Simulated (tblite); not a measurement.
# GFN2-xTB run of C2H7FSSn (SMILES CC[S][SnH2][F])

What is the energy difference between two shapes of C2H7FSSn at GFN2-xTB? 

The results are computed with tblite 0.8.0.

4 further runs of the same task are left out: 4 set aside as unsound or not needed.

## Step 1: The structure to begin with

The species is C2H7FSSn (12 atoms), meant as a singlet with charge 0. SMILES: `CC[S][SnH2][F]`. Geometry: a rough force-field guess. This is one conformer, not always the lowest.

Bond lengths: C1–C2 1.500 Å, C2–S3 1.798 Å, S3–Sn4 2.378 Å, Sn4–F5 1.958 Å, C1–H6 1.079 Å, C1–H7 1.097 Å, C1–H8 1.163 Å, C2–H9 1.068 Å, C2–H10 1.124 Å, Sn4–H11 1.701 Å, Sn4–H12 1.806 Å. Some angles: C1–C2–S3 108.2°, C2–S3–Sn4 97.8°, S3–Sn4–F5 110.7°, C1–C2–H9 111.9°, C1–C2–H10 109.2°, S3–C2–H9 111.3°, S3–C2–H10 108.3°, C2–C1–H6 112.9°, C2–C1–H7 111.8°, C2–C1–H8 105.3°.

## Step 2: The charge distribution at GFN2-xTB

xtb_job.py

```python
"""GFN2-xTB single point with population analysis"""
import json
import numpy as np
from tblite.interface import Calculator

symbols = ["C", "C", "S", "Sn", "F", "H", "H", "H", "H", "H", "H", "H"]
numbers = np.array([6, 6, 16, 50, 9, 1, 1, 1, 1, 1, 1, 1])
positions = np.array([
    [-0.953200, 0.747700, 1.105500],
    [0.223400, 1.180200, 0.282300],
    [1.548200, -0.010700, 0.528500],
    [0.846000, -1.610500, -1.084500],
    [0.518700, -0.751300, -2.813300],
    [-1.393300, -0.174000, 0.757000],
    [-0.718400, 0.737300, 2.176700],
    [-1.757200, 1.573200, 0.949000],
    [-0.026300, 1.274000, -0.752200],
    [0.578600, 2.182800, 0.644200],
    [1.937500, -2.906200, -1.235000],
    [-0.726900, -2.297700, -0.524400],
]) / 0.52917721  # angstrom to bohr

calc = Calculator("GFN2-xTB", numbers, positions, charge=0, uhf=0)
calc.add("bond-orders")
calc.add("molecular-multipoles")
sp = calc.singlepoint()

thr = 0.3
print(f"total energy: {sp.get('energy') * 27.211386:.8f} eV")
eps = np.atleast_2d(sp.get("orbital-energies")) * 27.211386
occ = np.atleast_2d(sp.get("orbital-occupations"))
filled = occ.sum(axis=0) if eps.shape[0] == 1 else occ[0]
homo = np.nonzero(filled > 0.5)[0].max()
print(f"HOMO {eps[0, homo]:.4f} eV")
if homo + 1 < eps.shape[1]:
    print(f"LUMO {eps[0, homo + 1]:.4f} eV, gap {eps[0, homo + 1] - eps[0, homo]:.4f} eV")
mu = sp.get("dipole") * 2.541746
print(f"dipole: {np.linalg.norm(mu):.4f} D, components " + " ".join(f"{c:.4f}" for c in mu))
q = sp.get("charges")
print("atom     charge    atomic energy/Eh")
for i, (s, e) in enumerate(zip(symbols, sp.get("energies"))):
    print(f"{s:<2}{i + 1:<3} {q[i]:9.4f} {e:14.6f}")
bo = sp.get("bond-orders")
bo = bo[..., 0] if bo.ndim == 3 else bo
print("Bond orders above {}:".format(thr))
for i in range(len(symbols)):
    for k in range(i):
        if bo[i, k] > thr:
            print(f"  {symbols[k]}{k + 1}-{symbols[i]}{i + 1}  {bo[i, k]:.3f}")
print("traceless quadrupole (xx xy yy xz yz zz, e bohr^2):", np.round(sp.get("quadrupole"), 4))
out = {k: np.asarray(sp.get(k)).tolist() for k in ("energy", "gradient", "charges", "dipole", "orbital-energies", "orbital-occupations", "bond-orders", "energies", "quadrupole")}
out.update(symbols=symbols, positions=(positions * 0.529177210903).tolist())
json.dump(out, open("results.json", "w"))
```

Launch:

```sh
python xtb_job.py
```

Standard output:

```text
------------------------------------------------------------
  cycle        total energy    energy error   density error
------------------------------------------------------------
      1     -17.79394385945  -1.7904431E+01   3.9212930E-01
      2     -17.76130097661   3.2642883E-02   1.6454355E-01
      3     -17.85940077578  -9.8099799E-02   2.5849789E-01
      4     -17.91113415601  -5.1733380E-02   1.7117057E-01
      5     -17.94851696642  -3.7382810E-02   1.4964098E-02
      6     -17.94883415245  -3.1718603E-04   7.9093561E-03
      7     -17.94888532111  -5.1168661E-05   2.7408681E-03
      8     -17.94888807927  -2.7581544E-06   2.8251866E-03
      9     -17.94888583528   2.2439905E-06   2.1576946E-03
     10     -17.94889287583  -7.0405515E-06   5.2100753E-04
     11     -17.94889302120  -1.4537723E-07   1.9000617E-04
     12     -17.94889306453  -4.3328207E-08   7.5827268E-05
     13     -17.94889306855  -4.0174086E-09   1.7362998E-05
------------------------------------------------------------

 total:                                   0.006 sec
total energy: -488.41425756 eV
HOMO -10.5669 eV
LUMO -7.9359 eV, gap 2.6310 eV
dipole: 2.1788 D, components -1.0062 0.1881 1.9233
atom     charge    atomic energy/Eh
C 1     -0.0980      -2.183590
C 2      0.0059      -2.128487
S 3     -0.2114      -3.364834
Sn4      0.3495      -2.200143
F 5     -0.3006      -4.759336
H 6      0.0533      -0.487754
H 7      0.0549      -0.487162
H 8      0.0316      -0.489140
H 9      0.0573      -0.485087
H 10     0.0476      -0.485423
H 11     0.0262      -0.431070
H 12    -0.0163      -0.446867
Bond orders above 0.3:
  C1-C2  1.037
  C2-S3  0.984
  S3-Sn4  0.730
  Sn4-F5  0.905
  C1-H6  0.972
  C1-H7  0.986
  C1-H8  0.976
  C2-H9  0.971
  C2-H10  0.970
  Sn4-H11  0.615
  Sn4-H12  0.620
traceless quadrupole (xx xy yy xz yz zz, e bohr^2): [ 0.6029 -5.0192  8.2806 -4.1933  0.2694 -8.8836]
```

Run time: 0.16 s. Hardware: 1 thread of Arm Neoverse V1, shared host.

Atomic charges (e):

```
atom  Mulliken
  C1    -0.098
  C2    +0.006
  S3    -0.211
 Sn4    +0.350
  F5    -0.301
  H6    +0.053
  H7    +0.055
  H8    +0.032
  H9    +0.057
 H10    +0.048
 H11    +0.026
 H12    -0.016
```

## Step 3: The distorted shape: energy and forces at GFN2-xTB

run.py

```python
"""GFN2-xTB energy and gradient with ASE"""
import json
import numpy as np
from ase.io.zmatrix import parse_zmatrix
from tblite.ase import TBLite
from ase.units import Debye

system = parse_zmatrix("""
C
C 1 1.397525
S 2 1.644474 1 113.78635
Sn 3 2.392444 2 103.8323 1 71.78024
F 4 1.875735 3 103.27115 2 50.64271
H 1 1.063543 2 115.12747 3 -57.5218
H 1 1.339301 6 124.68505 2 -129.93937
H 1 1.296071 6 121.87654 2 124.30688
H 2 0.985152 1 110.82504 6 63.73378
H 2 1.267556 9 88.33521 1 -122.57457
H 4 1.476489 5 112.33915 9 -154.07347
H 4 1.731693 11 116.22234 5 107.83852
""")
start = system.get_positions()

system.calc = TBLite(method="GFN2-xTB", charge=0)
print(f"Potential energy: {system.get_potential_energy():.6f} eV")
print(f"Dipole: {np.linalg.norm(system.get_dipole_moment()) / Debye:.4f} D")
for a, q in zip(system, system.get_charges()):
    print(f"{a.symbol}{a.index + 1} {q:+.4f}")
print("Forces (eV/angstrom):")
for a, F in zip(system, system.get_forces()):
    print(f"{a.symbol:<2} {F[0]:11.6f} {F[1]:11.6f} {F[2]:11.6f}")
json.dump(dict(energy=system.get_potential_energy(), forces=system.get_forces().tolist(), dipole=system.get_dipole_moment().tolist(), charges=system.get_charges().tolist(),
               symbols=system.get_chemical_symbols(), start=start.tolist(), final=system.positions.tolist()), open("results.json", "w"))
```

Launch:

```sh
python run.py
```

Standard output:

```text
------------------------------------------------------------
  cycle        total energy    energy error   density error
------------------------------------------------------------
      1     -17.65060029859  -1.7801899E+01   4.0719469E-01
      2     -17.58209613158   6.8504167E-02   2.0965178E-01
      3     -17.73228865201  -1.5019252E-01   2.6227736E-01
      4     -17.79309596242  -6.0807310E-02   1.5701480E-01
      5     -17.82521875255  -3.2122790E-02   1.9629758E-02
      6     -17.82561242680  -3.9367424E-04   7.5758316E-03
      7     -17.82560269208   9.7347158E-06   4.2811623E-03
      8     -17.82562196499  -1.9272909E-05   1.3796677E-03
      9     -17.82562627446  -4.3094743E-06   3.3809685E-04
     10     -17.82562632412  -4.9657068E-08   1.5572047E-04
     11     -17.82562633738  -1.3261673E-08   6.0180510E-05
     12     -17.82562634270  -5.3178439E-09   4.4355347E-05
     13     -17.82562634312  -4.1443471E-10   6.6121481E-06
------------------------------------------------------------

 total:                                   0.006 sec
Potential energy: -485.060000 eV
Dipole: 1.5840 D
C1 -0.0711
C2 +0.0330
S3 -0.2367
Sn4 +0.2932
F5 -0.2963
H6 +0.0840
H7 +0.0151
H8 +0.0119
H9 +0.0573
H10 +0.0181
H11 +0.1074
H12 -0.0158
Forces (eV/angstrom):
C    -4.011748   -4.894366   -6.970724
C     2.640384   -3.929791   -3.101950
S     2.574850    4.942935   -0.685016
Sn   -2.580579   -3.558530   -2.088592
F     0.468767   -0.572794    0.666945
H    -0.757515    0.009972   -0.171422
H     0.122958    0.979354    3.649420
H    -0.020322    2.828941    1.991767
H     1.467763   -2.198981    4.822995
H    -1.887489    2.296802    0.345899
H     1.610237    3.766770    1.376196
H     0.372694    0.329689    0.164482
```

Run time: 0.62 s. Hardware: 1 thread of Arm Neoverse V1, shared host.

## Step 4: Outcome

Level: GFN2-xTB.

| quantity | value |
| --- | --- |
| first shape: total energy | -17.94889 Eh |
| first shape: dipole moment | 2.18 D |
| first shape: HOMO energy | -10.57 eV |
| first shape: LUMO energy | -7.94 eV |
| first shape: HOMO–LUMO gap | 2.63 eV |
| first shape: largest force on an atom | 2.816 eV/Å |
| distorted shape: total energy | -17.82563 Eh |
| distorted shape: dipole moment | 1.58 D |
| distorted shape: largest force on an atom | 9.415 eV/Å |
| energy change with the atoms displaced | 3.354 eV |

What this shows: With the atoms displaced the energy rises by 3.35 eV (77 kcal/mol). The first shape isn't relaxed at this level, so the change isn't measured from a minimum. The largest force (first shape) is 2.82 eV/Å: the shape isn't a stationary point for this species at this level. Mulliken charges (distorted shape) run from -0.30 on F5 to +0.29 on Sn4.
